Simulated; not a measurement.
**ZnPdC4N4: from a guess to a relaxed structure**

The task: take a trial cell of ZnPdC4N4 to zero force and stress.

Method: DFT PBE, scalar-relativistic, plane waves, PAW.

### 1 Starting point

It takes space group P4/mmm (No. 123, tetragonal). Conventional cell: a = 7.234 Å, b = 7.234 Å, c = 3.690 Å, α = 90.00°, β = 90.00°, γ = 90.00°. Zn (site symmetry 4/mmm) has 4 N at 2.01 Å in its first shell of neighbours. Pd (site symmetry 4/mmm) has 4 C at 1.94 Å in its first shell of neighbours. C (site symmetry m2m) is surrounded by 1 N at 1.17 Å and 1 Pd at 1.94 Å. N (site symmetry m2m) is surrounded by 1 C at 1.17 Å and 1 Zn at 2.01 Å.

Structure file:

```xyz
10
Lattice="7.2344 0.0000 0.0000 0.0000 7.2344 0.0000 0.0000 0.0000 3.6896" Properties=species:S:1:pos:R:3 pbc="T T T"
Zn    3.6172    3.6172    0.0000
Pd    0.0000    0.0000    0.0000
C     1.3704    5.8640    0.0000
C     5.8640    1.3704    0.0000
C     1.3704    1.3704    0.0000
C     5.8640    5.8640    0.0000
N     2.1977    5.0367    0.0000
N     5.0367    2.1977    0.0000
N     2.1977    2.1977    0.0000
N     5.0367    5.0367    0.0000
```

Recipe of the guess: stacked square cyanide-bridged sheets (P4/mmm, No. 123). The dimensions are guesses.

### 2 Probe: one point on a coarse mesh

input.yaml reads:

```yaml
crystal:
  lattice:
    - [7.23440948, 0.0, 0.0]
    - [0.0, 7.23440948, 0.0]
    - [0.0, 0.0, 3.68963101]
  atoms:
    - { symbol: Zn, position: [0.5, 0.5, 0.0] }
    - { symbol: Pd, position: [0.0, 0.0, 0.0] }
    - { symbol: C, position: [0.1894243, 0.8105757, 0.0] }
    - { symbol: C, position: [0.8105757, 0.1894243, 0.0] }
    - { symbol: C, position: [0.1894243, 0.1894243, 0.0] }
    - { symbol: C, position: [0.8105757, 0.8105757, 0.0] }
    - { symbol: "N", position: [0.30378262, 0.69621738, 0.0] }
    - { symbol: "N", position: [0.69621738, 0.30378262, 0.0] }
    - { symbol: "N", position: [0.30378262, 0.30378262, 0.0] }
    - { symbol: "N", position: [0.69621738, 0.69621738, 0.0] }
basis:
  ecutwfc: 420
kpoints:
  mp_grid: { grid: [4, 4, 6] }
hamiltonian:
  xc: pbe
scf:
  occupations: { method: gaussian, width: 0.1 }
  lower_state_search: "off"
output:
  forces: true
  stress: true
  eigenvalues: true
```

Command:

```
$ dft run input.yaml --threads 1 --pin off --max-ram 2560MiB --backend cpu --events-out ev --progress --plain --runs-dir out
```

What it wrote (excerpt; [...] marks lines left out):

```text
[...]
SCF converged after 9 iterations
Free energy (F): -12828.446346 eV
[...]
E sigma→0 (E₀):  -12828.446346 eV
Fermi energy:    1.526471 eV
[...]
--- Forces (eV/Å), atoms counted from 1 ---
  atom   1  Zn     0.00000000     0.00000000     0.00000000
  atom   2  Pd    -0.00000000    -0.00000000     0.00000000
  atom   3  C      1.03914982    -1.03914982     0.00000000
  atom   4  C     -1.03914982     1.03914982     0.00000000
  atom   5  C      1.03914982     1.03914982     0.00000000
  atom   6  C     -1.03914982    -1.03914982     0.00000000
  atom   7  N     -0.51647729     0.51647729     0.00000000
  atom   8  N      0.51647729    -0.51647729     0.00000000
[...]
--- Stress (GPa, compression-positive) ---
        2.470061       0.000000       0.000000
        0.000000       2.470061       0.000000
        0.000000       0.000000       1.020129
  P = ⅓ Tr σ = 1.9868 GPa (19.868 kbar)
--- Band table (eV; the first three rows and the last of 24) ---
[...]
```

Run time: 30 s. Hardware: 1 thread of Intel Xeon at 2.50GHz (Skylake/Cascade Lake), shared host; peak memory 0.52 GiB.

The probe gives pressure 2.0 GPa, largest force 1.47 eV/Å, gap on this mesh 1.80 eV. A cheap, loose relaxation comes first.

### 3 A loose first relaxation

input.yaml: that of step 2 with these lines changed.

```diff
@@ -29 +29,6 @@
   eigenvalues: true
+relax:
+  adjacent_minimum: "off"
+  f_tol: 0.04
+  max_steps: 70
+  cell: { stress_tol: 0.4 }
```

Command:

```
$ dft run input.yaml --threads 1 --pin off --max-ram 2560MiB --backend cpu --events-out ev --progress --plain --runs-dir out
```

What it wrote:

```text
Warning: RAYON_NUM_THREADS=1 ignored (pool sized by the plan → 1); use --threads N
Engine: dft, x86_64-unknown-linux-gnu
Pseudopotentials: kind: paw
Pseudopotential: Zn, paw, valence charge 12, recommended cutoff 420 eV (normal), Zn.paw
Pseudopotential: Pd, paw, valence charge 18, recommended cutoff 420 eV (normal), Pd.paw
Pseudopotential: C, paw, valence charge 4, recommended cutoff 420 eV (normal), C.paw
Pseudopotential: N, paw, valence charge 5, recommended cutoff 420 eV (normal), N.paw
Functional definition: PBE
  parameter kappa = 0.804
  parameter beta = 0.06672455060314922
  exchange = pbe_x(kappa = kappa, mu = beta*pi^2/3)
  correlation = pbe_c(beta = beta)
Crystal: 10 atoms, lattice volume = 193.103 Å³
Basis set: ecut = 420 eV, 3765 PW (Γ), exchange–correlation on 100×100×50 points (8 copies of the dense FFT grid, shifted against one another)
Bands: 43, of which v1, the nominal top of the filled ones, is band 33 counted from 1 (32 counted from 0)
Symmetry: 16 space group operations
Space group: P4/mmm (ITA 123), of the structure as read, at distance tolerance 5.8e-5 Å
k-points: 24 of 96
Non-local potential: Zn, projectors of the file, l = 0: 2, l = 1: 2, l = 2: 3, l = 3: 1
Non-local potential: Pd, projectors of the file, l = 0: 2, l = 1: 2, l = 2: 2, l = 3: 1
Non-local potential: C, projectors of the file, l = 0: 2, l = 1: 2, l = 2: 1
Non-local potential: N, projectors of the file, l = 0: 2, l = 1: 2, l = 2: 1
PAW form: soft (Blöchl's): semilocal exchange-correlation on the pseudo side does not see the compensation charge
PAW one-centre angular grid: Zn, 590 points (default); XC on 64 Gauss nodes
PAW one-centre angular grid: Pd, 590 points (default); XC on 64 Gauss nodes
PAW one-centre angular grid: C, 110 points (default); XC on 64 Gauss nodes
PAW one-centre angular grid: N, 110 points (default); XC on 64 Gauss nodes
Initial density: superposition of atomic densities (neutral atoms: chi_scale 0, normalization atom), corrected by the library's trained network
Initial wavefunctions: pseudopotential atomic-orbital guess
Functional: x = pbe(κ = 0.804, μ = 0.2195149727645171), c = pbe(β = 0.06672455060314922)
SCF iter   1: F=—  HF=-12828.466487 eV  |F-HF|=—  |Δ(HF+E_count)|=         —  Δρ=8.18e-3  dr2=2.51e-1  ethr=1.77e-3  ⟨swp⟩=5.9  Hψ=4363  notcnv=0  defer=1
preconditioner: auto → Resta (q_TF=auto, 2.281 Å⁻¹)  ε∞=4.3  [insulator: Δε(μ)=2.069 eV  Ē_g=11.212 eV  σ=0.100 eV  W_gap=1.00  n_scr=38 (ndim 8)  ℏωp=20.4 eV  f_vac=0.287  D(μ)=0.00/eV (n_scr^D=0)  ε∞_Penn≈4.3  vacuum switching on, ρ_ref=9.1e-3 e/Å³]
SCF iter   2: F=—  HF=-12828.454189 eV  |F-HF|=—  |Δ(HF+E_count)|=   1.23e-2  Δρ=5.91e-3  dr2=6.87e-2  ethr=3.81e-4  ⟨swp⟩=2.0  Hψ=1763  notcnv=0  defer=58
SCF iter   3: F=—  HF=-12828.445393 eV  |F-HF|=—  |Δ(HF+E_count)|=   8.80e-3  Δρ=1.70e-3  dr2=5.84e-3  ethr=1.04e-4  ⟨swp⟩=2.1  Hψ=1655  notcnv=0  defer=58
SCF iter   4: F=—  HF=-12828.446205 eV  |F-HF|=—  |Δ(HF+E_count)|=   8.12e-4  Δρ=6.38e-4  dr2=9.21e-4  ethr=8.85e-6  ⟨swp⟩=2.0  Hψ=1741  notcnv=0  defer=58
SCF iter   5: F=—  HF=-12828.446108 eV  |F-HF|=—  |Δ(HF+E_count)|=   9.63e-5  Δρ=1.94e-4  dr2=7.46e-5  ethr=1.40e-6  ⟨swp⟩=2.0  Hψ=1561  notcnv=0  defer=58
SCF iter   6: F=—  HF=-12828.446344 eV  |F-HF|=—  |Δ(HF+E_count)|=   2.36e-4  Δρ=5.75e-5  dr2=9.20e-6  ethr=1.13e-7  ⟨swp⟩=2.2  Hψ=1552  notcnv=0  defer=48
SCF iter   7: F=—  HF=-12828.446347 eV  |F-HF|=—  |Δ(HF+E_count)|=   2.49e-6  Δρ=3.51e-5  dr2=1.84e-6  ethr=1.39e-8  ⟨swp⟩=2.0  Hψ=1569  notcnv=0  defer=48
SCF iter   8: F=—  HF=-12828.446346 eV  |F-HF|=—  |Δ(HF+E_count)|=   3.88e-7  Δρ=1.53e-5  dr2=3.15e-7  ethr=2.78e-9  ⟨swp⟩=2.0  Hψ=1576  notcnv=0  defer=48
SCF iter   9: F=-12828.446346 eV  HF=-12828.446346 eV  |F-HF|=9.53e-10  |Δ(HF+E_count)|=   4.75e-8  Δρ=3.81e-6  dr2=2.93e-8  ethr=1.52e-10  ⟨swp⟩=9.9  Hψ=4311  notcnv=0
SCF 1 converged in 9 iterations: F = -12828.446346 eV  dr2 = 2.93e-8
relax step   1: F+E_penalty+E_count = -12828.44634639 eV  Δ(F+E_penalty+E_count) = +0.000e0 eV  max|allowed force component| = 1.039e0 eV/Å  Δτ_max = 0.0000 Å  P = +1.987 GPa  Ω = 193.103 Å³  (9 SCF iters, dr2 threshold 1.00e-7 eV, accepted)
Crystal: 10 atoms, lattice volume = 203.002 Å³
Basis set: ecut = 420 eV, 3965 PW (Γ), exchange–correlation on 100×100×50 points (8 copies of the dense FFT grid, shifted against one another)
Initial density: handed on by an earlier stage of this run
Initial wavefunctions: those handed on with the density
iter 1 solved again at ethr=1.30e-4 eV; its pass at ethr=3.10e-3 eV (dr2=8.58e-2 eV) is discarded
SCF iter   1: F=—  HF=-12828.561637 eV  |F-HF|=—  |Δ(HF+E_count)|=         —  Δρ=6.53e-3  dr2=8.97e-2  ethr=1.30e-4  ⟨swp⟩=2.0  Hψ=5143  notcnv=0
preconditioner: auto → Resta (q_TF=auto, 2.262 Å⁻¹)  ε∞=4.2  [insulator: Δε(μ)=2.203 eV  Ē_g=11.131 eV  σ=0.100 eV  W_gap=1.00  n_scr=38 (ndim 8)  ℏωp=19.8 eV  f_vac=0.330  D(μ)=0.00/eV (n_scr^D=0)  ε∞_Penn≈4.2]
SCF iter   2: F=—  HF=-12828.544560 eV  |F-HF|=—  |Δ(HF+E_count)|=   1.71e-2  Δρ=3.35e-3  dr2=1.72e-2  ethr=1.30e-4  ⟨swp⟩=2.0  Hψ=1823  notcnv=0
SCF iter   3: F=—  HF=-12828.541743 eV  |F-HF|=—  |Δ(HF+E_count)|=   2.82e-3  Δρ=1.54e-3  dr2=3.84e-3  ethr=2.60e-5  ⟨swp⟩=2.4  Hψ=1594  notcnv=0
SCF iter   4: F=—  HF=-12828.541386 eV  |F-HF|=—  |Δ(HF+E_count)|=   3.57e-4  Δρ=6.74e-4  dr2=8.75e-4  ethr=5.82e-6  ⟨swp⟩=2.3  Hψ=1414  notcnv=0
SCF iter   5: F=—  HF=-12828.541264 eV  |F-HF|=—  |Δ(HF+E_count)|=   1.22e-4  Δρ=1.98e-4  dr2=1.51e-4  ethr=1.33e-6  ⟨swp⟩=2.0  Hψ=1621  notcnv=0
SCF iter   6: F=—  HF=-12828.541246 eV  |F-HF|=—  |Δ(HF+E_count)|=   1.82e-5  Δρ=5.85e-5  dr2=1.49e-5  ethr=2.29e-7  ⟨swp⟩=2.2  Hψ=1349  notcnv=0
SCF iter   7: F=-12828.541235 eV  HF=-12828.541237 eV  |F-HF|=2.59e-6  |Δ(HF+E_count)|=   8.84e-6  Δρ=1.96e-5  dr2=9.43e-7  ethr=1.52e-9  ⟨swp⟩=8.1  Hψ=5199  notcnv=0
SCF 2 converged in 7 iterations: F = -12828.541235 eV  dr2 = 9.43e-7
relax step   2: F+E_penalty+E_count = -12828.54123482 eV  Δ(F+E_penalty+E_count) = -9.489e-2 eV  max|allowed force component| = 1.608e-1 eV/Å  Δτ_max = 0.0199 Å  P = +0.705 GPa  Ω = 203.002 Å³  energy of the carried Pulay correction = -2.022e-2 eV  (7 SCF iters, dr2 threshold 1.00e-6 eV, accepted)
Crystal: 10 atoms, lattice volume = 207.983 Å³
Basis set: ecut = 420 eV, 4093 PW (Γ), exchange–correlation on 100×100×50 points (8 copies of the dense FFT grid, shifted against one another)
iter 1 solved again at ethr=3.17e-5 eV; its pass at ethr=3.10e-3 eV (dr2=2.09e-2 eV) is discarded
SCF iter   1: F=—  HF=-12828.546648 eV  |F-HF|=—  |Δ(HF+E_count)|=         —  Δρ=2.75e-3  dr2=2.10e-2  ethr=3.17e-5  ⟨swp⟩=1.2  Hψ=5445  notcnv=0
preconditioner: auto → Resta (q_TF=auto, 2.253 Å⁻¹)  ε∞=4.1  [insulator: Δε(μ)=2.229 eV  Ē_g=11.095 eV  σ=0.100 eV  W_gap=1.00  n_scr=38 (ndim 8)  ℏωp=19.6 eV  f_vac=0.336  D(μ)=0.00/eV (n_scr^D=0)  ε∞_Penn≈4.1]
SCF iter   2: F=—  HF=-12828.542539 eV  |F-HF|=—  |Δ(HF+E_count)|=   4.11e-3  Δρ=1.51e-3  dr2=4.58e-3  ethr=3.17e-5  ⟨swp⟩=2.0  Hψ=1632  notcnv=0
SCF iter   3: F=—  HF=-12828.541755 eV  |F-HF|=—  |Δ(HF+E_count)|=   7.84e-4  Δρ=5.94e-4  dr2=9.43e-4  ethr=6.94e-6  ⟨swp⟩=2.6  Hψ=1750  notcnv=0
SCF iter   4: F=—  HF=-12828.541410 eV  |F-HF|=—  |Δ(HF+E_count)|=   3.44e-4  Δρ=2.78e-4  dr2=2.00e-4  ethr=1.43e-6  ⟨swp⟩=2.6  Hψ=1736  notcnv=0
SCF iter   5: F=—  HF=-12828.541385 eV  |F-HF|=—  |Δ(HF+E_count)|=   2.52e-5  Δρ=1.34e-4  dr2=6.01e-5  ethr=3.03e-7  ⟨swp⟩=2.0  Hψ=1618  notcnv=0
SCF iter   6: F=—  HF=-12828.541373 eV  |F-HF|=—  |Δ(HF+E_count)|=   1.23e-5  Δρ=3.45e-5  dr2=4.26e-6  ethr=9.10e-8  ⟨swp⟩=2.7  Hψ=1718  notcnv=0
SCF iter   7: F=-12828.541369 eV  HF=-12828.541369 eV  |F-HF|=6.88e-7  |Δ(HF+E_count)|=   3.67e-6  Δρ=8.14e-6  dr2=2.19e-7  ethr=1.52e-9  ⟨swp⟩=7.8  Hψ=4685  notcnv=0
SCF 3 converged in 7 iterations: F = -12828.541369 eV  dr2 = 2.19e-7
relax step   3: F+E_penalty+E_count = -12828.54136855 eV  Δ(F+E_penalty+E_count) = -1.337e-4 eV  max|allowed force component| = 5.771e-3 eV/Å  Δτ_max = 0.0044 Å  P = +0.025 GPa  Ω = 207.983 Å³  energy of the carried Pulay correction = -3.001e-2 eV  (7 SCF iters, dr2 threshold 1.00e-6 eV, accepted)
[... 12 lines left out ...]
relax step   4: F+E_penalty+E_count = -12828.58969021 eV  Δ(F+E_penalty+E_count) = -4.832e-2 eV  max|allowed force component| = 8.783e-3 eV/Å  Δτ_max = 0.0000 Å  P = +0.324 GPa  Ω = 207.983 Å³  stress off target by 5.34e-1 GPa  SCF on the basis re-selected at this cell (its energy is not comparable with the rows above)  (7 SCF iters)
[... 13 lines left out ...]
relax step   5: F+E_penalty+E_count = -12828.59143883 eV  Δ(F+E_penalty+E_count) = -1.749e-3 eV  max|allowed force component| = 4.132e-2 eV/Å  Δτ_max = 0.0007 Å  P = +0.089 GPa  Ω = 213.704 Å³  energy of the carried Pulay correction = -1.196e-2 eV  (7 SCF iters, dr2 threshold 7.12e-7 eV, accepted)
[... 14 lines left out ...]
relax step   6: F+E_penalty+E_count = -12828.58188659 eV  Δ(F+E_penalty+E_count) = +9.552e-3 eV  max|allowed force component| = 1.840e-2 eV/Å  Δτ_max = 0.0008 Å  P = -0.062 GPa  Ω = 219.917 Å³  energy of the carried Pulay correction = -2.684e-2 eV  (9 SCF iters, dr2 threshold 1.07e-7 eV, accepted)
Basis set: ecut = 420 eV, 4285 PW (Γ), exchange–correlation on 100×100×60 points (8 copies of the dense FFT grid, shifted against one another)
iter 1 solved again at ethr=2.05e-7 eV; its pass at ethr=3.10e-3 eV (dr2=1.36e-4 eV) is discarded
SCF iter   1: F=—  HF=-12828.611207 eV  |F-HF|=—  |Δ(HF+E_count)|=         —  Δρ=4.56e-4  dr2=4.97e-5  ethr=2.05e-7  ⟨swp⟩=3.0  Hψ=7066  notcnv=0
preconditioner: auto → Resta (q_TF=auto, 2.232 Å⁻¹)  ε∞=4.0  [insulator: Δε(μ)=2.455 eV  Ē_g=11.069 eV  σ=0.100 eV  W_gap=1.00  n_scr=38 (ndim 8)  ℏωp=19.1 eV  f_vac=0.364  D(μ)=0.00/eV (n_scr^D=0)  ε∞_Penn≈4.0]
SCF iter   2: F=—  HF=-12828.615982 eV  |F-HF|=—  |Δ(HF+E_count)|=   4.78e-3  Δρ=2.39e-4  dr2=1.63e-5  ethr=7.53e-8  ⟨swp⟩=2.0  Hψ=1771  notcnv=0
SCF iter   3: F=—  HF=-12828.618127 eV  |F-HF|=—  |Δ(HF+E_count)|=   2.15e-3  Δρ=7.32e-5  dr2=5.26e-6  ethr=2.47e-8  ⟨swp⟩=2.0  Hψ=1776  notcnv=0
SCF iter   4: F=—  HF=-12828.618096 eV  |F-HF|=—  |Δ(HF+E_count)|=   3.06e-5  Δρ=1.42e-5  dr2=2.42e-7  ethr=7.97e-9  ⟨swp⟩=2.0  Hψ=1632  notcnv=0
SCF iter   5: F=—  HF=-12828.618098 eV  |F-HF|=—  |Δ(HF+E_count)|=   1.39e-6  Δρ=6.24e-6  dr2=1.01e-7  ethr=3.67e-10  ⟨swp⟩=2.0  Hψ=1719  notcnv=0
SCF iter   6: F=—  HF=-12828.618098 eV  |F-HF|=—  |Δ(HF+E_count)|=   7.34e-8  Δρ=2.42e-6  dr2=1.85e-8  ethr=1.53e-10  ⟨swp⟩=2.0  Hψ=1560  notcnv=0
SCF iter   7: F=-12828.618098 eV  HF=-12828.618098 eV  |F-HF|=2.94e-9  |Δ(HF+E_count)|=   1.20e-8  Δρ=9.80e-7  dr2=5.42e-9  ethr=9.70e-12  ⟨swp⟩=5.0  Hψ=3641  notcnv=0
SCF 7 converged in 7 iterations: F = -12828.618098 eV  dr2 = 5.42e-9
relax step   7: F+E_penalty+E_count = -12828.61809787 eV  Δ(F+E_penalty+E_count) = -3.621e-2 eV  max|allowed force component| = 1.584e-2 eV/Å  Δτ_max = 0.0000 Å  P = +0.037 GPa  Ω = 219.917 Å³  stress off target by 2.90e-1 GPa  SCF on the basis re-selected at this cell (its energy is not comparable with the rows above)  (7 SCF iters)
basis re-selected at this cell: Δ(F+E_penalty+E_count) = -3.621e-2 eV, ΔP = +0.099 GPa vs the last step (what re-selecting the basis moved, of the pressure what is left beyond the Pulay correction that the steps carried, after the strain that the cell walked since its last selection, with what the two solves' SCF thresholds leave and, on support functions, any second-order correction that the steps lacked; it is no measure of the basis error at this ecutwfc). The dense FFT grid was sized anew with the basis: this SCF ran on 50×50×30 points, the steps before it on 50×50×27, so part of this shift can come from that change (see relax.cell in the input reference). This SCF's stress stands 2.90e-1 GPa from its target on what of the cell is left free (relax.cell.stress_tol is 4.00e-1 GPa) and its largest allowed force component is 1.58e-2 eV/Å (relax.f_tol is 4.00e-2 eV/Å): within both
SCF converged after 7 iterations
Free energy (F): -12828.618098 eV
Harris-Foulkes:  -12828.618098 eV  (|F-HF|=2.94e-9)
Internal energy: -12828.618098 eV  (E = F + TS)
E sigma→0 (E₀):  -12828.618098 eV
Fermi energy:    0.811837 eV
--- Per-component energies (eV) ---
  E_band       = -805.164892
  E_kinetic    = 1496.194461
  E_local      = -9225.889358  (includes V_loc(G=0)·N_el)
  E_nonlocal   = 1134.395346
  E_hartree    = 3704.840215
  E_xc         = -723.050635
  E_vxc        = -785.574912  (∫ρ·V_xc dr)
  E_paw        = -6486.814042  (= ΣΔE_a)
  E_vpaw       = -833.968367  (= ΣTr[D̂ρ^β])
  E_aug_tail   = 0.000254  (compensation charges beyond the density's cutoff)
  E_ewald      = -2728.294339
  E_smearing   = -0.000000  (= −TS)
  E_closure    = -0.000000  (closes the sum)
  Σ components = -12828.618098   (vs F -12828.618098, Δ=0.00e0)
--- Forces (eV/Å), atoms counted from 1 ---
  atom   1  Zn     0.00000000    -0.00000000     0.00000000
  atom   2  Pd     0.00000000     0.00000000     0.00000000
  atom   3  C     -0.01584173     0.01584173     0.00000000
  atom   4  C      0.01584173    -0.01584173     0.00000000
  atom   5  C     -0.01584173    -0.01584173     0.00000000
  atom   6  C      0.01584173     0.01584173     0.00000000
  atom   7  N      0.00597735    -0.00597735     0.00000000
  atom   8  N     -0.00597735     0.00597735     0.00000000
  atom   9  N      0.00597735     0.00597735     0.00000000
  atom  10  N     -0.00597735    -0.00597735     0.00000000
  max |Σ_I F_I| component: 2.60e-17 eV/Å
--- Stress (GPa, compression-positive) ---
       -0.089770      -0.000000       0.000000
       -0.000000      -0.089770       0.000000
        0.000000       0.000000       0.289883
  P = ⅓ Tr σ = 0.0368 GPa (0.368 kbar)
--- Band table (eV; the first three rows and the last of 24) ---
  k-point 0: bands = ["-84.2970", "-50.3067", "-50.3067", "-49.3711", "-16.9425", "-16.7814", "-16.7814", "-16.6971", "-8.3358", "-7.4015", "-6.4053", "-6.3188", "-6.2370", "-6.2370", "-5.6810", "-5.6810", "-5.6149", "-5.2665", "-4.2613", "-3.3192", "-3.3192", "-3.1910", "-3.1910", "-3.0469", "-2.5919", "-2.5919", "-2.5272", "-2.0817", "-1.9701", "-1.8356", "-1.3403", "-1.3403", "-1.3054", "3.8163", "4.0725", "4.7290", "4.9530", "5.4414", "5.4414", "6.2459", "6.2727", "6.2800", "6.2800"]
  k-point 1: bands = ["-84.2970", "-50.3067", "-50.3067", "-49.3713", "-16.9364", "-16.7763", "-16.7763", "-16.6927", "-8.3177", "-7.3972", "-6.3933", "-6.3160", "-6.2211", "-6.2211", "-5.6890", "-5.6890", "-5.6118", "-5.2236", "-4.2494", "-3.3574", "-3.3574", "-3.2055", "-3.2055", "-3.1884", "-2.6049", "-2.5791", "-2.5791", "-2.0760", "-1.9651", "-1.8268", "-1.3783", "-1.3783", "-1.1347", "3.2341", "4.1149", "4.9860", "5.0416", "5.4721", "5.4721", "6.0747", "6.0747", "6.1531", "6.4793"]
  k-point 2: bands = ["-84.2970", "-50.3067", "-50.3067", "-49.3718", "-16.9241", "-16.7662", "-16.7662", "-16.6838", "-8.2813", "-7.3886", "-6.3681", "-6.3103", "-6.1884", "-6.1884", "-5.7057", "-5.7057", "-5.6057", "-5.1284", "-4.2252", "-3.4540", "-3.4540", "-3.4527", "-3.2098", "-3.2098", "-2.7541", "-2.5551", "-2.5551", "-2.0639", "-1.9561", "-1.8087", "-1.4514", "-1.4514", "-0.7598", "2.4180", "4.1963", "5.0561", "5.1855", "5.5324", "5.5324", "5.7266", "5.7266", "5.9716", "6.4441"]
  k-point 23: bands = ["-84.2969", "-50.3066", "-50.3066", "-49.3720", "-16.8570", "-16.7628", "-16.7628", "-16.7427", "-8.0096", "-7.6727", "-6.3530", "-6.2893", "-6.0934", "-6.0934", "-5.7150", "-5.7150", "-5.5550", "-5.1244", "-4.1021", "-3.7078", "-3.7078", "-3.5144", "-3.5144", "-3.2903", "-3.1768", "-2.6571", "-2.1114", "-2.1114", "-1.8675", "-1.4863", "-1.4863", "-1.3090", "-0.4202", "3.1261", "3.1977", "3.7935", "5.5036", "5.5036", "5.6265", "5.6265", "6.0517", "6.3620", "6.7618"]
--- Relaxed structure (5 steps of the walk, 5 accepted, 2 SCFs on fresh bases) ---
  F+E_penalty+E_count = -12828.61809787 eV   max|allowed force component| = 1.584e-2 eV/Å   (the final SCF, on the basis selected at the relaxed cell)
  cell:  # Å, volume = 219.9166 Å³
    - [7.319231333427599, 6.026343435213881e-35, 0.0]
    - [6.026343435213881e-35, 7.319231333427599, 0.0]
    - [0.0, 0.0, 4.105130673494878]
  atoms:
    - { symbol: Zn, position: [0.5, 0.5, 0.0] }
    - { symbol: Pd, position: [1.1240055344007528e-19, 1.1989392366941406e-20, 0.0] }
    - { symbol: C, position: [0.1917873889931948, 0.808212611006805, 0.0] }
    - { symbol: C, position: [0.808212611006805, 0.1917873889931948, 0.0] }
    - { symbol: C, position: [0.1917873889931948, 0.1917873889931948, 0.0] }
    - { symbol: C, position: [0.808212611006805, 0.808212611006805, 0.0] }
    - { symbol: N, position: [0.3043086533288622, 0.6956913466711377, 0.0] }
    - { symbol: N, position: [0.6956913466711377, 0.3043086533288622, 0.0] }
    - { symbol: N, position: [0.3043086533288622, 0.3043086533288622, 0.0] }
    - { symbol: N, position: [0.6956913466711377, 0.6956913466711377, 0.0] }
```

Run time: 4.5 min. Hardware: 1 thread of Intel Xeon at 2.50GHz (Skylake/Cascade Lake), shared host; peak memory 0.58 GiB.

Relaxation path:

| step | E - E(step 1) (eV/cell) | largest force component (eV/Å) | pressure (GPa) | volume (Å³) |
| --- | --- | --- | --- | --- |
| 1 | 0.0000 | 1.0392 | 1.99 | 193.10 |
| 2 | -0.0949 | 0.1608 | 0.70 | 203.00 |
| 3 | -0.0950 | 0.0058 | 0.03 | 207.98 |
| 4 | -0.1433 | 0.0088 | 0.32 | 207.98 |
| 5 | -0.1451 | 0.0413 | 0.09 | 213.70 |
| 6 | -0.1355 | 0.0184 | -0.06 | 219.92 |
| 7 | -0.1718 | 0.0158 | 0.04 | 219.92 |

Step 1 is the start. Steps 4, 7 each repeat the geometry before them on a plane-wave basis chosen anew, so the energy can jump there without any move. The walk judges its steps with a correction for the finite basis (Pulay term) that this column leaves out, so accepted steps can climb here and lower ones be refused.

|  | before | after | change |
| --- | --- | --- | --- |
| a (Å) | 7.234 | 7.319 | +1.2 % |
| b (Å) | 7.234 | 7.319 | +1.2 % |
| c (Å) | 3.690 | 4.105 | +11.3 % |
| volume (Å³/atom) | 19.31 | 21.99 | +13.9 % |
| shortest distance (Å) | 1.170 | 1.165 | -0.5 % |
| space group (0.01 Å) | P4/mmm | P4/mmm | same |

The end holds layers, chains or molecules that no bond joins, and this functional has no dispersion term, so the space between them comes out too large.

The run keeps the 16 symmetry operations of the start, so it could not have lowered the symmetry.

[end of part 1 of 3]
